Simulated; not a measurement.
# Eu (P6_3/mmc): compression over a wide range, part 3 of 4

Aim: energy and pressure of Eu (P6_3/mmc) over a wide range of volumes, and a fit. The run doesn't test whether this is the element's stable form.

DFT PBE, scalar-relativistic, plane waves, PAW.

## Step 4: Volume × 0.92

Input file input.yaml:

```yaml
crystal:
  lattice:
    - [3.8168632582, -2.7e-09, 0.0]
    - [-1.9084316267, 3.3055005458, 0.0]
    - [0.0, 0.0, 6.1194360177]
  atoms:
    - { symbol: Eu, position: [0.3333333333, 0.6666666667, 0.25], spin: 7.88 }
    - { symbol: Eu, position: [0.6666666667, 0.3333333333, 0.75], spin: 7.88 }
basis:
  ecutwfc: 420
  ecutrho_ratio: 4
kpoints:
  mp_grid: { grid: [14, 14, 8] }
hamiltonian:
  xc: pbe
scf:
  occupations: { method: gaussian, width: 0.05 }
output:
  forces: true
  stress: true
  eigenvalues: true
  populations: true
magnetization:
  spin_polarized: true
relax:
  f_tol: 0.01
  max_steps: 40
  cell: { stress_tol: 0.1, fix: [volume] }
```

Run with:

```console
$ dft run input.yaml --threads 2 --pin off --max-ram 5120MiB --backend cpu --events-out ev --progress --plain --runs-dir out
```

Standard output:

```text
Warning: where an SCF of this run starts from atoms to list the orders of its open shells, Eu (sites 0, 1, from 0) starts with 6.32 μB on its 4f shell and 0.68 μB on its 5d shell, in the place of the 7.88 μB that the deck gives it: its open shells can hold no more by Hund's first rule. To start from spheres of the given moment, type scf.initial_density.shell_occupations: []
Warning: RAYON_NUM_THREADS=2 ignored (pool sized by the plan → 2); use --threads N
Eu: projections on atomic orbitals take those of the free atom [Kr 4d10] 4f7 5s2 5p6 5d0 6s2, of charge +0.00 (hamiltonian.pseudopotentials.projection_atoms); the dataset's partial waves leave at most 1.0e-3 of an orbital's norm unspanned inside its sphere
Engine: dft, x86_64-unknown-linux-gnu
Pseudopotentials: kind: paw
Pseudopotential: Eu, paw, valence charge 17, recommended cutoff 420 eV (normal), Eu.paw
Functional definition: PBE
  parameter kappa = 0.804
  parameter beta = 0.06672455060314922
  exchange = pbe_x(kappa = kappa, mu = beta*pi^2/3)
  correlation = pbe_c(beta = beta)
Crystal: 2 atoms, lattice volume = 77.207 Å³
Basis set: ecut = 420 eV, 1485 PW (Γ), exchange–correlation on 54×54×90 points (8 copies of the dense FFT grid, shifted against one another)
Bands: 30, of which v1, the nominal top of the filled ones, is band 17 counted from 1 (16 counted from 0)
Symmetry: 24 space group operations
Space group: P63/mmc (ITA 194), of the structure as read, at distance tolerance 4.3e-5 Å
Magnetic group: BNS 194.263 (UNI 1493), of the structure as read, at distance tolerance 4.3e-5 Å
k-points: 120 of 1568
Non-local potential: Eu, projectors of the file, l = 0: 3, l = 1: 2, l = 2: 2, l = 3: 3
PAW form: soft (Blöchl's): semilocal exchange-correlation on the pseudo side does not see the compensation charge
PAW one-centre angular grid: Eu, 590 points (default); XC on 64 Gauss nodes
Initial density: superposition of atomic densities (chi_scale 0.1, normalization cell)
Starting moments: Σ|m| = 15.76 μB on 2 of 2 sites
Initial wavefunctions: pseudopotential atomic-orbital guess
Functional: x = pbe(κ = 0.804, μ = 0.2195149727645171), c = pbe(β = 0.06672455060314922)
iter 1 solved again at ethr=1.13e-3 eV; its pass at ethr=3.10e-3 eV (dr2=3.83e-1 eV) is discarded
SCF iter   1: F=—  HF=-17531.266400 eV  |F-HF|=—  |Δ(HF+E_count)|=         —  Δρ=4.31e-2 (↑4.31e-2 ↓2.03e-2)  dr2=3.84e-1  dr2_m=6.82e-1  M=14.437 μB ∫|m|=14.437 μB  β_m=0.30  ethr=1.13e-3  ⟨swp⟩=1.0  Hψ=32907  notcnv=0
Mixer restart at iter 1: flushing history
preconditioner: auto → Kerker (q_TF=auto, 2.380 Å⁻¹)  [metal: Δε(μ)=0.003 eV  Ē_g=11.559 eV  σ=0.050 eV  W_gap=0.03  n_scr=22 (ndim 8)  ℏωp=23.1 eV  f_vac=0.000  D(μ)=8.65/eV (n_scr^D=110)]
spin=Collinear: Kerker preconditioning applied to the charge; magnetization (m = ρ↑ − ρ↓) channel mixes plain (no charge-response kernel on spin).
SCF iter   2: F=—  HF=-17531.781126 eV  |F-HF|=—  |Δ(HF+E_count)|=   5.15e-1  Δρ=2.74e-2 (↑2.74e-2 ↓1.43e-2)  dr2=1.28e-1  dr2_m=2.97e-1  M=14.477 μB ∫|m|=14.477 μB  β_m=0.48  ethr=1.13e-3  ⟨swp⟩=3.2  Hψ=15109  notcnv=0
SCF iter   3: F=—  HF=-17532.474923 eV  |F-HF|=—  |Δ(HF+E_count)|=   6.94e-1  Δρ=1.56e-2 (↑1.56e-2 ↓4.37e-3)  dr2=1.02e-1  dr2_m=6.47e-2  M=14.687 μB ∫|m|=14.687 μB  β_m=0.69  ethr=3.77e-4  ⟨swp⟩=3.2  Hψ=17359  notcnv=0  defer=115
SCF iter   4: F=—  HF=-17532.878182 eV  |F-HF|=—  |Δ(HF+E_count)|=   4.03e-1  Δρ=6.56e-3 (↑6.56e-3 ↓2.63e-3)  dr2=6.28e-2  dr2_m=4.96e-3  M=14.927 μB ∫|m|=14.927 μB  β_m=0.85  ethr=3.00e-4  ⟨swp⟩=3.3  Hψ=17504  notcnv=0  defer=121
SCF iter   5: F=—  HF=-17532.962707 eV  |F-HF|=—  |Δ(HF+E_count)|=   8.45e-2  Δρ=9.84e-4 (↑9.84e-4 ↓8.73e-4)  dr2=3.38e-3  dr2_m=1.09e-4  M=15.017 μB ∫|m|=15.017 μB  β_m=0.92  ethr=1.85e-4  ⟨swp⟩=3.4  Hψ=18677  notcnv=0  defer=139
SCF iter   6: F=—  HF=-17532.963181 eV  |F-HF|=—  |Δ(HF+E_count)|=   4.74e-4  Δρ=4.41e-4 (↑4.41e-4 ↓3.37e-4)  dr2=5.71e-4  dr2_m=2.82e-5  M=15.001 μB ∫|m|=15.001 μB  β_m=0.96  ethr=9.95e-6  ⟨swp⟩=2.2  Hψ=11794  notcnv=0  defer=163
SCF iter   7: F=—  HF=-17532.963227 eV  |F-HF|=—  |Δ(HF+E_count)|=   4.59e-5  Δρ=1.52e-4 (↑1.52e-4 ↓8.39e-5)  dr2=1.87e-5  dr2_m=6.42e-6  M=15.002 μB ∫|m|=15.002 μB  β_m=0.98  ethr=1.68e-6  ⟨swp⟩=2.7  Hψ=11460  notcnv=0  defer=163
SCF iter   8: F=—  HF=-17532.958415 eV  |F-HF|=—  |Δ(HF+E_count)|=   4.81e-3  Δρ=5.14e-5 (↑5.14e-5 ↓1.98e-5)  dr2=1.61e-6  dr2_m=6.23e-7  M=15.007 μB ∫|m|=15.007 μB  β_m=0.99  ethr=5.49e-8  ⟨swp⟩=2.2  Hψ=11436  notcnv=0  defer=162
[... 1 line left out ...]
SCF iter  10: F=—  HF=-17532.958419 eV  |F-HF|=—  |Δ(HF+E_count)|=   2.07e-7  Δρ=5.32e-6 (↑5.32e-6 ↓2.94e-6)  dr2=4.49e-8  dr2_m=5.15e-9  M=15.009 μB ∫|m|=15.009 μB  β_m=1.00  ethr=2.97e-10  ⟨swp⟩=2.4  Hψ=9745  notcnv=0  defer=163
SCF iter  11: F=-17532.958419 eV  HF=-17532.958419 eV  |F-HF|=7.75e-10  |Δ(HF+E_count)|=   4.17e-8  Δρ=1.51e-6 (↑1.51e-6 ↓1.09e-6)  dr2=4.97e-9  dr2_m=4.51e-10  M=15.009 μB ∫|m|=15.009 μB  ethr=1.32e-10  ⟨swp⟩=5.7  Hψ=30652  notcnv=0
SCF 1 converged in 11 iterations: F = -17532.958419 eV  dr2 = 4.97e-9
relax step   1: F+E_penalty+E_count = -17532.95841909 eV  Δ(F+E_penalty+E_count) = +0.000e0 eV  max|allowed force component| = 1.850e-17 eV/Å  Δτ_max = 0.0000 Å  P = +1.388 GPa  Ω = 77.207 Å³  fix = [volume]  reactions: volume +1.388 GPa  (11 SCF iters, dr2 threshold 1.00e-7 eV, accepted)
[... 1 line left out ...]
Starting moments: Σ|m| = 15.76 μB on 2 of 2 sites; this step starts from the density that it was given
[... 4 lines left out ...]
spin=Collinear: Kerker preconditioning applied to the charge; magnetization (m = ρ↑ − ρ↓) channel mixes plain (no charge-response kernel on spin).
[... 6 lines left out ...]
SCF 2 converged in 7 iterations: F = -17532.958419 eV  dr2 = 1.27e-11
relax step   2: F+E_penalty+E_count = -17532.95841909 eV  Δ(F+E_penalty+E_count) = -3.547e-9 eV  max|allowed force component| = 3.932e-17 eV/Å  Δτ_max = 0.0000 Å  P = +1.388 GPa  Ω = 77.207 Å³  fix = [volume]  reactions: volume +1.388 GPa  stress off target by 4.23e-2 GPa on what of the cell is left free  SCF on the basis re-selected at this cell (its energy is not comparable with the rows above)  (7 SCF iters)
[... 1 line left out ...]
SCF converged after 7 iterations
Magnetization: 15.0088 μB (24.5044 up, 9.4956 down)
Absolute magnetization: 15.0088 μB (∫|ρ↑−ρ↓|, with the PAW one-centre terms)
Spin contamination: 0.0089 ħ² per cell (⟨S²⟩ above its minimum at these occupations)
Per-site moments (μB) at R_I (Å): [(7.145079265572414, 1.5554052269818994), (7.145079265572413, 1.5554052269818994)]
Free energy (F): -17532.958419 eV
Harris-Foulkes:  -17532.958419 eV  (|F-HF|=1.46e-11)
Internal energy: -17532.955625 eV  (E = F + TS)
E sigma→0 (E₀):  -17532.957022 eV
Entropy (-TS):   -0.002794 eV (-1.397 meV/atom)
Fermi energy:    10.054119 eV
--- Per-component energies (eV) ---
  E_band       = -57.817069
  E_kinetic    = 705.665135
  E_local      = -4133.191911  (includes V_loc(G=0)·N_el)
  E_nonlocal   = 940.823349
  E_hartree    = 1637.834938
  E_xc         = -355.507840
  E_vxc        = -407.067619  (∫ρ·V_xc dr)
  E_paw        = -12772.485452  (= ΣΔE_a)
  E_vpaw       = -439.715617  (= ΣTr[D̂ρ^β])
  E_aug_tail   = -0.000000  (compensation charges beyond the density's cutoff)
  E_ewald      = -3556.093844
  E_smearing   = -0.002794  (= −TS)
  E_closure    = 0.000000  (closes the sum)
  Σ components = -17532.958419   (vs F -17532.958419, Δ=0.00e0)
--- Forces (eV/Å), atoms counted from 1 ---
  atom   1  Eu    -0.00000000    -0.00000000     0.00000000
  atom   2  Eu     0.00000000     0.00000000     0.00000000
  max |Σ_I F_I| component: 1.39e-17 eV/Å
--- Stress (GPa, compression-positive) ---
        1.366586      -0.000000       0.000000
       -0.000000       1.366586      -0.000000
        0.000000      -0.000000       1.430077
  P = ⅓ Tr σ = 1.3877 GPa (13.877 kbar)
--- Band table (eV; the first three rows and the last of 240) ---
[... 4 lines left out ...]
--- Relaxed structure (1 steps of the walk, 1 accepted, 1 SCFs on fresh bases) ---
  F+E_penalty+E_count = -17532.95841909 eV   max|allowed force component| = 3.932e-17 eV/Å   (the final SCF, on the basis selected at the relaxed cell)
  cell:  # Å, volume = 77.2067 Å³
    - [3.816863258244662, -2.7356406554946933e-9, 0.0]
    - [-1.9084316267531969, 3.305500545779142, 0.0]
    - [0.0, 0.0, 6.1194360177]
  atoms:
    - { symbol: Eu, position: [0.33333333333333337, 0.6666666666666667, 0.25] }
    - { symbol: Eu, position: [0.6666666666666666, 0.33333333333333337, 0.7500000000000001] }
--- Löwdin populations: 2 sites ---
  site symbol       q [e]    m [muB]
     0     Eu     16.9813     7.4938
     1     Eu     16.9813     7.4938
  spilling = 0.001099 (of n_electrons = 34.000000)
```

It took 27 s on 2 threads of Intel Xeon 6975P-C (Granite Rapids), shared host; peak memory 0.67 GiB.

The steps of the relaxation:

| step | energy from step 1 (meV/atom) | largest force component (eV/Å) | pressure (GPa) | volume (Å³/atom) |
| --- | --- | --- | --- | --- |
| 1 | 0.0 | 0.000 | 1.39 | 38.603 |
| 2 | 0.0 | 0.000 | 1.39 | 38.603 |

Step 1 is the start. Step 2 repeats the geometry before it on a plane-wave basis chosen anew for the final cell, which leaves the energy as it was. The run keeps the 24 symmetry operations that it found, so it can't reach a distortion that breaks them.

In short: volume 38.603 Å³/atom, pressure 1.39 GPa, metallic, moments in the atoms' spheres Eu 7.15 μB.

## Step 5: Volume × 0.88

Input file input.yaml:

```yaml
crystal:
  lattice:
    - [3.7607247614, -2.7e-09, 0.0]
    - [-1.8803623784, 3.2568831814, 0.0]
    - [0.0, 0.0, 6.0294312373]
  atoms:
    - { symbol: Eu, position: [0.3333333333, 0.6666666667, 0.25], spin: 7.86 }
    - { symbol: Eu, position: [0.6666666667, 0.3333333333, 0.75], spin: 7.86 }
basis:
  ecutwfc: 420
  ecutrho_ratio: 4
kpoints:
  mp_grid: { grid: [14, 14, 8] }
hamiltonian:
  xc: pbe
scf:
  occupations: { method: gaussian, width: 0.05 }
output:
  forces: true
  stress: true
  eigenvalues: true
  populations: true
magnetization:
  spin_polarized: true
relax:
  f_tol: 0.01
  max_steps: 40
  cell: { stress_tol: 0.1, fix: [volume] }
```

Run with:

```console
$ dft run input.yaml --threads 2 --pin off --max-ram 5120MiB --backend cpu --events-out ev --progress --plain --runs-dir out
```

Standard output:

```text
Warning: where an SCF of this run starts from atoms to list the orders of its open shells, Eu (sites 0, 1, from 0) starts with 6.32 μB on its 4f shell and 0.68 μB on its 5d shell, in the place of the 7.86 μB that the deck gives it: its open shells can hold no more by Hund's first rule. To start from spheres of the given moment, type scf.initial_density.shell_occupations: []
Warning: RAYON_NUM_THREADS=2 ignored (pool sized by the plan → 2); use --threads N
Eu: projections on atomic orbitals take those of the free atom [Kr 4d10] 4f7 5s2 5p6 5d0 6s2, of charge +0.00 (hamiltonian.pseudopotentials.projection_atoms); the dataset's partial waves leave at most 1.0e-3 of an orbital's norm unspanned inside its sphere
[... 8 set-up lines as earlier in the session ...]
Crystal: 2 atoms, lattice volume = 73.850 Å³
Basis set: ecut = 420 eV, 1437 PW (Γ), exchange–correlation on 54×54×90 points (8 copies of the dense FFT grid, shifted against one another)
Bands: 30, of which v1, the nominal top of the filled ones, is band 17 counted from 1 (16 counted from 0)
[... 1 set-up line as earlier in the session ...]
Space group: P63/mmc (ITA 194), of the structure as read, at distance tolerance 4.2e-5 Å
Magnetic group: BNS 194.263 (UNI 1493), of the structure as read, at distance tolerance 4.2e-5 Å
k-points: 120 of 1568
[... 4 set-up lines as earlier in the session ...]
Starting moments: Σ|m| = 15.72 μB on 2 of 2 sites
[... 2 set-up lines as earlier in the session ...]
iter 1 solved again at ethr=8.92e-4 eV; its pass at ethr=3.10e-3 eV (dr2=3.03e-1 eV) is discarded
SCF iter   1: F=—  HF=-17531.328593 eV  |F-HF|=—  |Δ(HF+E_count)|=         —  Δρ=4.16e-2 (↑4.16e-2 ↓2.07e-2)  dr2=3.04e-1  dr2_m=6.34e-1  M=14.370 μB ∫|m|=14.370 μB  β_m=0.30  ethr=8.92e-4  ⟨swp⟩=1.0  Hψ=33049  notcnv=0
Mixer restart at iter 1: flushing history
preconditioner: auto → Kerker (q_TF=auto, 2.397 Å⁻¹)  [metal: Δε(μ)=0.003 eV  Ē_g=11.543 eV  σ=0.050 eV  W_gap=0.04  n_scr=22 (ndim 8)  ℏωp=23.7 eV  f_vac=0.000  D(μ)=8.63/eV (n_scr^D=134)]
spin=Collinear: Kerker preconditioning applied to the charge; magnetization (m = ρ↑ − ρ↓) channel mixes plain (no charge-response kernel on spin).
SCF iter   2: F=—  HF=-17531.809807 eV  |F-HF|=—  |Δ(HF+E_count)|=   4.81e-1  Δρ=2.68e-2 (↑2.68e-2 ↓1.47e-2)  dr2=1.02e-1  dr2_m=2.81e-1  M=14.408 μB ∫|m|=14.408 μB  β_m=0.49  ethr=8.92e-4  ⟨swp⟩=3.2  Hψ=15118  notcnv=0
SCF iter   3: F=—  HF=-17532.463749 eV  |F-HF|=—  |Δ(HF+E_count)|=   6.54e-1  Δρ=1.57e-2 (↑1.57e-2 ↓4.41e-3)  dr2=9.68e-2  dr2_m=6.26e-2  M=14.639 μB ∫|m|=14.639 μB  β_m=0.69  ethr=3.00e-4  ⟨swp⟩=3.2  Hψ=16999  notcnv=0  defer=123
SCF iter   4: F=—  HF=-17532.833727 eV  |F-HF|=—  |Δ(HF+E_count)|=   3.70e-1  Δρ=6.95e-3 (↑6.95e-3 ↓2.58e-3)  dr2=6.19e-2  dr2_m=5.58e-3  M=14.874 μB ∫|m|=14.874 μB  β_m=0.84  ethr=2.85e-4  ⟨swp⟩=3.3  Hψ=17276  notcnv=0  defer=129
SCF iter   5: F=—  HF=-17532.924137 eV  |F-HF|=—  |Δ(HF+E_count)|=   9.04e-2  Δρ=1.31e-3 (↑1.31e-3 ↓8.46e-4)  dr2=4.26e-3  dr2_m=2.16e-4  M=14.982 μB ∫|m|=14.982 μB  β_m=0.92  ethr=1.82e-4  ⟨swp⟩=3.5  Hψ=18485  notcnv=0  defer=138
SCF iter   6: F=—  HF=-17532.924800 eV  |F-HF|=—  |Δ(HF+E_count)|=   6.63e-4  Δρ=3.23e-4 (↑3.23e-4 ↓3.23e-4)  dr2=3.88e-4  dr2_m=1.30e-5  M=14.978 μB ∫|m|=14.978 μB  β_m=0.96  ethr=1.25e-5  ⟨swp⟩=3.1  Hψ=13623  notcnv=0  defer=138
SCF iter   7: F=—  HF=-17532.924860 eV  |F-HF|=—  |Δ(HF+E_count)|=   6.02e-5  Δρ=2.47e-4 (↑2.47e-4 ↓8.61e-5)  dr2=4.12e-5  dr2_m=1.30e-5  M=14.982 μB ∫|m|=14.982 μB  β_m=0.98  ethr=1.14e-6  ⟨swp⟩=2.8  Hψ=11014  notcnv=0  defer=139
SCF iter   8: F=—  HF=-17532.919790 eV  |F-HF|=—  |Δ(HF+E_count)|=   5.07e-3  Δρ=1.25e-4 (↑1.25e-4 ↓2.21e-5)  dr2=9.12e-6  dr2_m=2.87e-6  M=14.988 μB ∫|m|=14.988 μB  β_m=0.99  ethr=1.21e-7  ⟨swp⟩=2.2  Hψ=13590  notcnv=0  defer=161
[... 1 line left out ...]
SCF iter  10: F=—  HF=-17532.919807 eV  |F-HF|=—  |Δ(HF+E_count)|=   9.61e-7  Δρ=7.67e-6 (↑7.67e-6 ↓4.36e-6)  dr2=7.07e-8  dr2_m=1.40e-8  M=14.989 μB ∫|m|=14.989 μB  β_m=1.00  ethr=1.20e-9  ⟨swp⟩=2.1  Hψ=11355  notcnv=0  defer=151
SCF iter  11: F=-17532.919807 eV  HF=-17532.919807 eV  |F-HF|=7.19e-8  |Δ(HF+E_count)|=   6.70e-8  Δρ=1.16e-5 (↑1.16e-5 ↓1.80e-6)  dr2=8.52e-8  dr2_m=2.34e-8  M=14.989 μB ∫|m|=14.989 μB  ethr=2.08e-10  ⟨swp⟩=5.3  Hψ=27526  notcnv=0
SCF 1 converged in 11 iterations: F = -17532.919807 eV  dr2 = 8.52e-8
relax step   1: F+E_penalty+E_count = -17532.91980715 eV  Δ(F+E_penalty+E_count) = +0.000e0 eV  max|allowed force component| = 4.626e-17 eV/Å  Δτ_max = 0.0000 Å  P = +2.326 GPa  Ω = 73.850 Å³  fix = [volume]  reactions: volume +2.326 GPa  (11 SCF iters, dr2 threshold 1.00e-7 eV, accepted)
[... 1 line left out ...]
Starting moments: Σ|m| = 15.72 μB on 2 of 2 sites; this step starts from the density that it was given
[... 4 lines left out ...]
spin=Collinear: Kerker preconditioning applied to the charge; magnetization (m = ρ↑ − ρ↓) channel mixes plain (no charge-response kernel on spin).
[... 6 lines left out ...]
SCF 2 converged in 7 iterations: F = -17532.919807 eV  dr2 = 4.63e-11
relax step   2: F+E_penalty+E_count = -17532.91980722 eV  Δ(F+E_penalty+E_count) = -7.064e-8 eV  max|allowed force component| = 6.245e-17 eV/Å  Δτ_max = 0.0000 Å  P = +2.325 GPa  Ω = 73.850 Å³  fix = [volume]  reactions: volume +2.325 GPa  stress off target by 4.05e-2 GPa on what of the cell is left free  SCF on the basis re-selected at this cell (its energy is not comparable with the rows above)  (7 SCF iters)
[... 1 line left out ...]
SCF converged after 7 iterations
Magnetization: 14.9893 μB (24.4946 up, 9.5054 down)
Absolute magnetization: 14.9893 μB (∫|ρ↑−ρ↓|, with the PAW one-centre terms)
Spin contamination: 0.0092 ħ² per cell (⟨S²⟩ above its minimum at these occupations)
Per-site moments (μB) at R_I (Å): [(7.131391479321648, 1.5325282975570453), (7.131391479321648, 1.5325282975570453)]
Free energy (F): -17532.919807 eV
Harris-Foulkes:  -17532.919807 eV  (|F-HF|=4.00e-11)
Internal energy: -17532.917002 eV  (E = F + TS)
E sigma→0 (E₀):  -17532.918405 eV
Entropy (-TS):   -0.002805 eV (-1.403 meV/atom)
Fermi energy:    10.592074 eV
--- Per-component energies (eV) ---
  E_band       = -39.330731
  E_kinetic    = 707.612204
  E_local      = -4045.300007  (includes V_loc(G=0)·N_el)
  E_nonlocal   = 938.695056
  E_hartree    = 1603.063401
  E_xc         = -356.449807
  E_vxc        = -408.319398  (∫ρ·V_xc dr)
  E_paw        = -12771.360151  (= ΣΔE_a)
  E_vpaw       = -438.145919  (= ΣTr[D̂ρ^β])
  E_aug_tail   = -0.000000  (compensation charges beyond the density's cutoff)
  E_ewald      = -3609.177697
  E_smearing   = -0.002805  (= −TS)
  E_closure    = 0.000000  (closes the sum)
  Σ components = -17532.919807   (vs F -17532.919807, Δ=0.00e0)
--- Forces (eV/Å), atoms counted from 1 ---
  atom   1  Eu     0.00000000    -0.00000000     0.00000000
  atom   2  Eu    -0.00000000     0.00000000     0.00000000
  max |Σ_I F_I| component: 4.63e-18 eV/Å
--- Stress (GPa, compression-positive) ---
        2.304587      -0.000000       0.000000
       -0.000000       2.304587       0.000000
        0.000000       0.000000       2.365269
  P = ⅓ Tr σ = 2.3248 GPa (23.248 kbar)
--- Band table (eV; the first three rows and the last of 240) ---
[... 4 lines left out ...]
--- Relaxed structure (1 steps of the walk, 1 accepted, 1 SCFs on fresh bases) ---
  F+E_penalty+E_count = -17532.91980722 eV   max|allowed force component| = 6.245e-17 eV/Å   (the final SCF, on the basis selected at the relaxed cell)
  cell:  # Å, volume = 73.8499 Å³
    - [3.7607247614210317, -2.6779055989208074e-9, 0.0]
    - [-1.8803623783913817, 3.2568831813707386, 0.0]
    - [0.0, 0.0, 6.0294312373]
  atoms:
    - { symbol: Eu, position: [0.33333333333333326, 0.6666666666666665, 0.24999999999999994] }
    - { symbol: Eu, position: [0.6666666666666665, 0.33333333333333326, 0.7499999999999999] }
--- Löwdin populations: 2 sites ---
  site symbol       q [e]    m [muB]
     0     Eu     16.9839     7.4856
     1     Eu     16.9839     7.4856
  spilling = 0.000947 (of n_electrons = 34.000000)
```

It took 26 s on 2 threads of Intel Xeon 6975P-C (Granite Rapids), shared host; peak memory 0.68 GiB.

How the relaxation went:

| step | energy from step 1 (meV/atom) | largest force component (eV/Å) | pressure (GPa) | volume (Å³/atom) |
| --- | --- | --- | --- | --- |
| 1 | 0.0 | 0.000 | 2.33 | 36.925 |
| 2 | 0.0 | 0.000 | 2.32 | 36.925 |

Step 1 is the start. Step 2 repeats the geometry before it on a plane-wave basis chosen anew for the final cell, which leaves the energy as it was.

Read off: volume 36.925 Å³/atom, pressure 2.32 GPa, no gap, moments in the atoms' spheres Eu 7.13 μB.

(Part 3 of 4 ends here.)
